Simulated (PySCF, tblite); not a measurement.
**C7H14GeO: geometry, infrared bands and NMR shifts**

Aim: predict the infrared bands and NMR shifts of C7H14GeO (`C=CC/C(C)=C(/C)[O][GeH3]`).

The runs use tblite 0.8.0 and PySCF 2.14.0, with density-fitted response routines of our own; the level of theory stands in each step. All values are computed, except where a source is named. Atoms are numbered from 0 throughout.

**1. Starting geometry**

23 atoms, charge 0, multiplicity 1; geometry from: force field or distance geometry start.

Bonds of the start (Å): C0–C1 1.35, C1–C2 1.49, C2–C3 1.53, C3–C4 1.50, C3–C5 1.36, C5–C6 1.51, C5–O7 1.40, O7–Ge8 1.82, C0–H9 1.08, C0–H10 1.08, C1–H11 1.10, C2–H12 1.10, C2–H13 1.12, C4–H14 1.11, C4–H15 1.12, C4–H16 1.11, C6–H17 1.11, C6–H18 1.12, C6–H19 1.10, Ge8–H20 1.56, Ge8–H21 1.56, Ge8–H22 1.54.

**2. Relaxing the molecule with GFN2-xTB**

Job settings and geometry (Å):

```
{"job": {"kind": "relax", "xc": "GFN2-xTB", "basis": "xTB"}, "charge": 0, "multiplicity": 1}
C      2.611700    -1.001700     1.154800
C      1.671700    -1.553300     0.362000
C      1.294500    -0.952200    -0.943300
C      0.533800     0.359000    -0.754300
C      1.259200     1.642100    -1.027400
C     -0.746400     0.333400    -0.292000
C     -1.518100     1.614700    -0.055700
O     -1.311700    -0.906300     0.016500
Ge    -2.900500    -1.148500     0.871200
H      3.097000    -0.080600     0.867600
H      2.864700    -1.465400     2.098100
H      1.196800    -2.484300     0.690100
H      2.194300    -0.794700    -1.550100
H      0.652100    -1.664200    -1.513500
H      2.324200     1.474400    -1.280800
H      1.228500     2.306600    -0.131000
H      0.793000     2.160400    -1.897200
H     -2.601400     1.447600    -0.233200
H     -1.370600     1.947600     1.002200
H     -1.210400     2.427600    -0.733700
H     -2.871400    -0.400600     2.236800
H     -4.061700    -0.583700     0.002100
H     -3.134100    -2.650900     1.120700
```

Run with:

```console
OMP_NUM_THREADS=1 python probes_run.py task.json out
```

The driver reads the jobs from task.json and runs them one after another.

The log of the run:

```text
step      E/eV     max force
  0    -763.97713    1.848
  1    -764.08034    1.473
  2    -764.14438    0.620
  3    -764.19389    0.534
  4    -764.21630    0.444
  5    -764.22876    0.387
  6    -764.24254    0.340
  7    -764.25497    0.312
  8    -764.26476    0.277
  9    -764.27360    0.216
 10    -764.28038    0.192
 11    -764.28444    0.142
 12    -764.28664    0.103
 13    -764.28834    0.094
 14    -764.29025    0.134
 15    -764.29206    0.119
 16    -764.29331    0.083
 17    -764.29411    0.083
 18    -764.29483    0.074
 19    -764.29570    0.079
 20    -764.29672    0.071
 21    -764.29775    0.071
 22    -764.29876    0.072
 23    -764.29988    0.092
 24    -764.30125    0.130
 25    -764.30282    0.125
 26    -764.30428    0.079
 27    -764.30542    0.072
 28    -764.30634    0.059
 29    -764.30713    0.067
 30    -764.30782    0.053
 31    -764.30843    0.055
 32    -764.30899    0.048
 33    -764.30957    0.065
 34    -764.31011    0.062
 35    -764.31052    0.048
 36    -764.31082    0.042
 37    -764.31109    0.059
 38    -764.31137    0.053
 39    -764.31160    0.030
 40    -764.31176    0.027
 41    -764.31188    0.035
 42    -764.31202    0.046
 43    -764.31218    0.042
 44    -764.31236    0.037
 45    -764.31255    0.030
 46    -764.31276    0.034
 47    -764.31301    0.052
 48    -764.31327    0.051
 49    -764.31351    0.034
 50    -764.31374    0.029
 51    -764.31402    0.037
 52    -764.31437    0.045
 53    -764.31470    0.040
 54    -764.31493    0.029
 55    -764.31511    0.029
 56    -764.31532    0.037
 57    -764.31563    0.052
 58    -764.31604    0.054
 59    -764.31649    0.049
 60    -764.31696    0.056
 61    -764.31751    0.069
 62    -764.31823    0.085
 63    -764.31906    0.072
 64    -764.31970    0.089
 65    -764.31994    0.135
 66    -764.32111    0.072
 67    -764.32200    0.070
 68    -764.32496    0.092
 69    -764.32681    0.151
 70    -764.32829    0.128
 71    -764.33058    0.103
 72    -764.33220    0.107
 73    -764.33364    0.171
 74    -764.33545    0.097
 75    -764.33658    0.072
 76    -764.33807    0.086
 77    -764.33914    0.095
 78    -764.34076    0.089
 79    -764.34204    0.094
 80    -764.34309    0.111
 81    -764.34462    0.134
 82    -764.34651    0.079
 83    -764.34867    0.143
 84    -764.34948    0.091
 85    -764.35057    0.079
 86    -764.35244    0.088
 87    -764.35333    0.071
 88    -764.35474    0.070
 89    -764.35606    0.068
 90    -764.35698    0.068
 91    -764.35798    0.077
 92    -764.35913    0.070
 93    -764.36014    0.118
 94    -764.36110    0.109
 95    -764.36243    0.097
 96    -764.36450    0.097
 97    -764.36633    0.127
 98    -764.36950    0.117
 99    -764.37219    0.105
100    -764.37356    0.192
101    -764.37431    0.124
102    -764.37542    0.069
103    -764.37636    0.079
104    -764.37753    0.094
105    -764.37861    0.069
106    -764.37960    0.060
107    -764.38035    0.073
108    -764.38098    0.110
109    -764.38160    0.063
110    -764.38221    0.055
111    -764.38270    0.065
112    -764.38299    0.038
113    -764.38334    0.036
114    -764.38364    0.033
115    -764.38391    0.034
116    -764.38416    0.029
117    -764.38439    0.030
118    -764.38461    0.029
119    -764.38486    0.042
120    -764.38518    0.061
121    -764.38553    0.044
122    -764.38578    0.026
123    -764.38593    0.026
124    -764.38604    0.024
125    -764.38619    0.052
126    -764.38641    0.052
127    -764.38669    0.044
128    -764.38691    0.036
129    -764.38713    0.036
130    -764.38732    0.030
131    -764.38751    0.036
132    -764.38772    0.040
133    -764.38796    0.039
134    -764.38824    0.035
135    -764.38857    0.036
136    -764.38903    0.044
137    -764.38970    0.059
138    -764.39061    0.066
139    -764.39156    0.065
140    -764.39228    0.057
141    -764.39273    0.045
142    -764.39309    0.045
143    -764.39352    0.047
144    -764.39412    0.055
145    -764.39486    0.066
146    -764.39495    0.098
147    -764.39599    0.053
148    -764.39631    0.036
149    -764.39670    0.032
150    -764.39684    0.040
151    -764.39716    0.050
152    -764.39743    0.040
153    -764.39774    0.036
154    -764.39803    0.036
155    -764.39829    0.042
156    -764.39850    0.035
157    -764.39871    0.030
158    -764.39896    0.037
159    -764.39926    0.046
160    -764.39953    0.055
161    -764.39971    0.047
162    -764.39999    0.027
163    -764.40022    0.033
164    -764.40047    0.043
165    -764.40071    0.041
166    -764.40090    0.027
167    -764.40107    0.025
168    -764.40123    0.031
169    -764.40137    0.035
170    -764.40151    0.036
171    -764.40168    0.038
172    -764.40190    0.039
173    -764.40216    0.044
174    -764.40249    0.052
175    -764.40292    0.048
176    -764.40342    0.058
177    -764.40395    0.062
178    -764.40448    0.051
179    -764.40502    0.063
180    -764.40553    0.057
181    -764.40593    0.073
182    -764.40618    0.046
183    -764.40635    0.042
184    -764.40648    0.025
185    -764.40656    0.019
186    -764.40661    0.013
187    -764.40664    0.011
188    -764.40667    0.013
189    -764.40671    0.014
190    -764.40674    0.012
191    -764.40677    0.014
192    -764.40679    0.013
193    -764.40682    0.014
194    -764.40684    0.012
195    -764.40687    0.012
196    -764.40690    0.012
197    -764.40693    0.012
198    -764.40697    0.010
199    -764.40700    0.012
200    -764.40703    0.013
201    -764.40706    0.014
202    -764.40711    0.018
203    -764.40716    0.016
204    -764.40721    0.016
205    -764.40727    0.021
206    -764.40733    0.021
207    -764.40739    0.021
208    -764.40743    0.016
209    -764.40746    0.010
210    -764.40748    0.009
```

Along the way: (not every step is listed)

```
step  energy from step 0 (eV)  largest force (eV/Å)
   0                   0.0000                1.8476
   1                  -0.1032                1.4730
   2                  -0.1672                0.6205
   3                  -0.2168                0.5338
   4                  -0.2392                0.4440
   5                  -0.2516                0.3874
   6                  -0.2654                0.3404
   7                  -0.2778                0.3125
   8                  -0.2876                0.2766
  27                  -0.3283                0.0724
  46                  -0.3356                0.0343
  65                  -0.3428                0.1348
  84                  -0.3723                0.0906
 103                  -0.3992                0.0787
 122                  -0.4086                0.0264
 141                  -0.4156                0.0447
 160                  -0.4224                0.0554
 179                  -0.4279                0.0631
 198                  -0.4298                0.0105
 205                  -0.4301                0.0209
 206                  -0.4302                0.0215
 207                  -0.4303                0.0212
 208                  -0.4303                0.0163
 209                  -0.4303                0.0099
 210                  -0.4303                0.0090
```

Distances of close pairs at the start and the end, largest changes first:

```csv
bond,before (Å),after (Å),change (Å)
O7–Ge8,1.820,1.743,-0.077
Ge8–H20,1.557,1.504,-0.053
Ge8–H22,1.541,1.488,-0.053
Ge8–H21,1.557,1.506,-0.051
C4–H15,1.116,1.087,-0.029
C0–C1,1.348,1.320,-0.028
C3–C5,1.361,1.334,-0.028
C6–H18,1.119,1.091,-0.027
```

The end geometry stands in the next job.

**3. Infrared spectrum with GFN2-xTB**

Job settings and geometry (Å):

```
{"job": {"kind": "ir", "xc": "GFN2-xTB", "basis": "xTB"}, "charge": 0, "multiplicity": 1}
C      3.359911    -1.226450     0.560013
C      2.047022    -1.132240     0.654644
C      1.117079    -0.986071    -0.510051
C      0.393767     0.337057    -0.437025
C      1.216714     1.535499    -0.819273
C     -0.878012     0.415694    -0.042721
C     -1.682649     1.677665     0.031939
O     -1.527616    -0.729745     0.351205
Ge    -3.223940    -1.106083     0.490829
H      3.862153    -1.227260    -0.394506
H      3.991499    -1.317911     1.427687
H      1.563927    -1.130643     1.622695
H      1.679260    -1.041071    -1.445351
H      0.385284    -1.796120    -0.486873
H      2.271537     1.278695    -0.762881
H      1.039196     2.378736    -0.156410
H      0.998093     1.848775    -1.840975
H     -2.634780     1.521496    -0.482219
H     -1.898261     1.917723     1.074622
H     -1.166673     2.512108    -0.429115
H     -3.897193    -0.199991     1.485011
H     -3.904026    -0.991067    -0.847620
H     -3.117044    -2.511811     0.966453
```

The log of the run:

```text
mode    cm-1     km/mol
  1      17.8      0.01
  2      35.6      2.12
  3      61.7      0.08
  4      63.2      0.11
  5     106.6      0.29
  6     112.0      0.15
  7     133.1      0.91
  8     152.4      1.44
  9     205.8      2.30
 10     227.2      1.71
 11     343.8      5.24
 12     359.9      8.55
 13     388.0      3.49
 14     433.7     16.35
 15     462.5      8.35
 16     521.1      1.01
 17     564.1     93.41
 18     572.2     51.07
 19     632.9    120.96
 20     654.5     38.48
 21     757.3    400.57
 22     798.1     33.53
 23     802.8    132.19
 24     825.7    178.01
 25     888.1      9.82
 26     912.9      4.21
 27     938.0     21.41
 28     975.9     41.95
 29    1014.2      8.01
 30    1022.5      8.80
 31    1025.0     12.57
 32    1031.4      1.61
 33    1073.6     18.78
 34    1147.2     41.08
 35    1192.8     28.28
 36    1202.4    277.17
 37    1256.5      1.68
 38    1267.9      5.12
 39    1300.4      6.25
 40    1384.1      7.19
 41    1403.9      3.66
 42    1417.0      5.58
 43    1458.3      3.35
 44    1461.3      3.84
 45    1465.3      7.27
 46    1487.9      1.13
 47    1505.0      1.20
 48    1713.3      8.28
 49    1728.2     54.34
 50    1916.1    150.92
 51    1972.5    524.43
 52    2096.8    373.82
 53    2952.3     42.75
 54    2964.9     33.35
 55    2977.4     21.57
 56    2979.4     32.51
 57    2985.2     40.97
 58    3031.4     25.33
 59    3045.0     19.65
 60    3061.7     30.82
 61    3075.2     16.77
 62    3090.5     32.36
 63    3117.2     63.87
```

Which atoms move in the most intense modes:

| cm⁻¹ | km/mol | atoms |
| --- | --- | --- |
| 633 | 121.0 | O7 35 %, H22 29 %, H20 12 % |
| 757 | 400.6 | H22 32 %, H20 27 %, H21 24 % |
| 803 | 132.2 | H22 50 %, H20 21 %, H21 15 % |
| 826 | 178.0 | H20 49 %, H21 47 % |
| 1202 | 277.2 | C5 50 %, O7 16 % |
| 1916 | 150.9 | H21 59 %, H20 36 % |
| 1972 | 524.4 | H20 60 %, H21 38 % |
| 2097 | 373.8 | H22 93 % |

**4. Shielding tensors: PBE0/pcSseg-1**

Same as in step 3 but for these lines:

```diff
@@ -1,2 +1,2 @@
-{"job": {"kind": "ir", "xc": "GFN2-xTB", "basis": "xTB"}, "charge": 0, "multiplicity": 1}
+{"job": {"kind": "nmr", "xc": "PBE0", "basis": "pcSseg-1"}, "charge": 0, "multiplicity": 1}
 C      3.359911    -1.226450     0.560013
```

Level: GIAO PBE0/pcSseg-1 NMR shielding, non-relativistic, gas phase.

The log of the run:

```text
coarse grid: 83464 points
cycle   1  E = -2426.2635294421  dE =  4.211e-01  |g| = 1.118e+00  |ddm| = 4.401e+00
cycle   2  E = -2426.0862489080  dE =  1.773e-01  |g| = 1.458e+00  |ddm| = 1.805e+00
cycle   3  E = -2426.4009593351  dE = -3.147e-01  |g| = 2.824e-01  |ddm| = 1.331e+00
cycle   4  E = -2426.4143778542  dE = -1.342e-02  |g| = 7.836e-02  |ddm| = 2.564e-01
cycle   5  E = -2426.4152679262  dE = -8.901e-04  |g| = 2.942e-02  |ddm| = 9.038e-02
cycle   6  E = -2426.4154732475  dE = -2.053e-04  |g| = 7.156e-03  |ddm| = 3.179e-02
cycle   7  E = -2426.4154834019  dE = -1.015e-05  |g| = 2.049e-03  |ddm| = 6.705e-03
cycle   8  E = -2426.4154843623  dE = -9.604e-07  |g| = 7.003e-04  |ddm| = 2.194e-03
final grid: 177912 points
cycle   9  E = -2426.4155853651  dE =  1.185e-07  |g| = 1.208e-03  |ddm| = 3.372e-03
cycle  10  E = -2426.4155845909  dE =  7.742e-07  |g| = 2.125e-03  |ddm| = 2.679e-03
cycle  11  E = -2426.4155857265  dE = -1.136e-06  |g| = 1.328e-04  |ddm| = 1.728e-03
cycle  12  E = -2426.4155857304  dE = -3.974e-09  |g| = 2.311e-05  |ddm| = 1.172e-04
cycle  13  E = -2426.4155857306  dE = -1.078e-10  |g| = 1.019e-05  |ddm| = 3.725e-05
converged SCF energy = -2426.4155857306

GIAO shielding tensors (ppm)
atom      isotropic    diamagn.    paramagn.     s11        s22        s33       span
  0 C       67.144     253.445    -186.301    -43.863     89.364    155.931    199.794
  1 C       39.284     256.891    -217.607    -83.574     46.488    154.939    238.513
  2 C      144.864     246.833    -101.969    127.257    148.126    159.209     31.951
  3 C       72.069     265.924    -193.855    -23.985     92.383    147.810    171.795
  4 C      170.036     247.728     -77.691    158.395    166.091    185.623     27.229
  5 C       36.582     255.791    -219.209    -58.873     73.253     95.367    154.241
  6 C      167.672     251.207     -83.535    156.228    162.703    184.083     27.855
  7 O      242.598     410.295    -167.697    130.759    289.174    307.861    177.102
  8 Ge    1425.264    2756.423   -1331.160   1321.116   1323.242   1631.433    310.317
  9 H       26.480      31.320      -4.841     22.664     25.971     30.804      8.140
 10 H       26.542      28.996      -2.455     23.351     25.407     30.868      7.517
 11 H       25.785      33.664      -7.879     22.291     25.002     30.062      7.772
 12 H       29.799      33.975      -4.177     26.711     28.491     34.194      7.482
 13 H       27.768      33.390      -5.622     22.703     28.594     32.008      9.306
 14 H       30.128      32.033      -1.905     24.846     30.468     35.070     10.223
 15 H       30.148      31.842      -1.694     25.346     29.562     35.536     10.191
 16 H       29.895      30.574      -0.678     25.493     27.699     36.494     11.001
 17 H       30.123      30.764      -0.641     25.317     30.466     34.586      9.269
 18 H       29.682      30.931      -1.249     26.095     27.564     35.387      9.292
 19 H       29.400      31.876      -2.476     23.887     30.180     34.134     10.247
 20 H       26.522      28.730      -2.207     19.635     22.916     37.016     17.381
 21 H       26.560      29.004      -2.444     19.958     22.317     37.406     17.447
 22 H       26.937      29.410      -2.473     19.585     23.133     38.092     18.507
```

It took 2.4 min on 1 thread of Arm Neoverse N1, shared host; peak memory 1.1 GiB.

The references, computed at this level on geometries of the same kind, shield at (ppm): 1H TMS 31.72, 13C TMS 186.9, 17O H2O 336.1, 73Ge GeMe4 1331. Their shielding less the atom's gives the shift. The references are single molecules in the gas phase, so shifts against H2O, NH3, PH3, H3PO4 or CFCl3 are not on the usual liquid scales and can be off by tens of ppm. Atoms listed in one row are averaged.

```
        atoms                                    environment  σ (ppm)  δ (ppm)
           C5                   alkene carbon bearing oxygen     36.6    150.3
           C1                                      alkene CH     39.3    147.6
           C0                           terminal =CH2 carbon     67.1    119.8
           C3  β carbon of an enol-ether or enamine type C=C     72.1    114.9
           C2                                allylic sp3 CH2    144.9     42.1
           C6                          allylic methyl carbon    167.7     19.3
           C4                          allylic methyl carbon    170.0     16.9
          H11                       hydrogen on an alkene CH    25.78     5.93
           H9             hydrogen on a terminal =CH2 carbon    26.48     5.24
          H10             hydrogen on a terminal =CH2 carbon    26.54     5.18
H20, H21, H22            hydrogen on a germanium bonded to O    26.67     5.04
     H12, H13                 hydrogen on an allylic sp3 CH2    28.78     2.93
H17, H18, H19           hydrogen on an allylic methyl carbon    29.74     1.98
H14, H15, H16           hydrogen on an allylic methyl carbon    30.06     1.66
           O7                         oxygen bonded to C, Ge    242.6     93.5
          Ge8                     germanium bonded to O, 3 H     1425      -94
```

The run also stored atomic charges by several schemes (e):

| atoms | Mulliken | IAO | Hirshfeld | ESP fit |
| --- | --- | --- | --- | --- |
| C0 | -0.16 | -0.34 | -0.11 | -0.56 |
| C1 | -0.21 | -0.12 | -0.03 | 0.12 |
| C2 | -0.06 | -0.26 | -0.08 | -0.54 |
| C3 | -0.51 | -0.05 | -0.03 | 0.09 |
| C4 | -0.14 | -0.42 | -0.12 | -0.53 |
| C5 | 0.23 | 0.18 | 0.06 | 0.27 |
| C6 | -0.21 | -0.44 | -0.12 | -0.57 |
| O7 | -0.73 | -0.58 | -0.21 | -0.34 |
| Ge8 | 0.51 | 0.74 | 0.40 | 0.41 |

Mayer bond orders: C0–C1 1.97, C1–C2 1.03, C2–C3 1.08, C3–C4 1.07, C3–C5 1.75, C5–C6 1.09, C5–O7 0.92, O7–Ge8 0.78.

Orbitals, density, ELF and potential are computed afterwards from the orbital file.

Frontier orbitals at PBE0/pcSseg-1, with the share of their density that lies nearest to each atom:

| orbital | energy (eV) | lies on |
| --- | --- | --- |
| HOMO | -5.92 | C3 34 %; C5 25 %; O7 17 % |
| LUMO | 0.39 | Ge8 18 %; H20, H21, H22 about 16 % each; O7 12 % |

ELF in a plane through or near 9 of the atoms.

Ten even steps from '0' (0.00) to '9' (1.00):
```
0000000000000000000000000000
0000000000000000000000000000
0000000000000000002541000000
0000000000000000069999300000
0000000110000000079999500000
0000013662000000018997200000
0000024675204403412131200000
0000477676756507873622310000
0002999547965206457122310000
0002999414668534864223200000
0000464100143381340000000000
0000000015357275866992000000
0000000499936711548998000000
0000000899823402886895000000
0000000154346304995110000000
0000000000011101983000000000
0000000000000000000000000000
0000000000000000000000000000
0000000000000000000000000000
0000000000000000000000000000
```
The map spans 13.3 Å across and 11.1 Å up, centred on the molecule. Atoms in the plane (x, y in Å): C3 (-0.4, -0.5), C4 (-1.1, -1.8), C5 (0.9, -0.3), O7 (1.5, 0.9), Ge8 (3.1, 1.5), H9 (-4.0, 0.7), H14 (-2.2, -1.6), H17 (2.8, -1.4), H22 (2.9, 3.0).

On the surface of density 0.002 e/bohr³ the electrostatic potential runs from -0.96 V near O7 to 1.28 V near H22.

**5. Outcome**

| quantity | value |
| --- | --- |
| strongest single infrared mode (GFN2-xTB) | 1972 cm⁻¹, 524 km/mol |
| zero-point energy (GFN2-xTB) | 114.0 kcal/mol |
| 13C shifts against TMS (PBE0/pcSseg-1) | 150.3, 147.6, 119.8, 114.9, 42.1, 19.3, 16.9 ppm |
| 1H shifts against TMS (PBE0/pcSseg-1, means over atoms taken as alike) | 5.93, 5.24, 5.18, 5.04, 2.93, 1.98, 1.66 ppm |
| 17O shifts against H2O (PBE0/pcSseg-1) | 93.5 ppm |
| 73Ge shifts against GeMe4 (PBE0/pcSseg-1) | -94 ppm |
| surface potential, least and greatest | -0.96 V and 1.28 V |

In words: The optimisation took 210 steps and gained 0.430 eV; among the close pairs (by a distance rule), O7–Ge8 changed most, from 1.820 to 1.743 Å. No mode is imaginary among the 63: a minimum at this level. The strongest single mode, at 1972 cm⁻¹, moves mainly H20 and H21. GFN2-xTB is a fitted tight-binding method: band positions and strengths are rough. Its intensities can rank the bands wrongly. The most deshielded hydrogen is H11 (hydrogen on an alkene CH), at 5.93 ppm: olefinic region. At PBE0/pcSseg-1: The widest tensor belongs to Ge8: span 310 ppm, with a paramagnetic part of -1331 ppm. Spin-orbit coupling is left out, which matters for shieldings and couplings at and beside the heavy atoms.
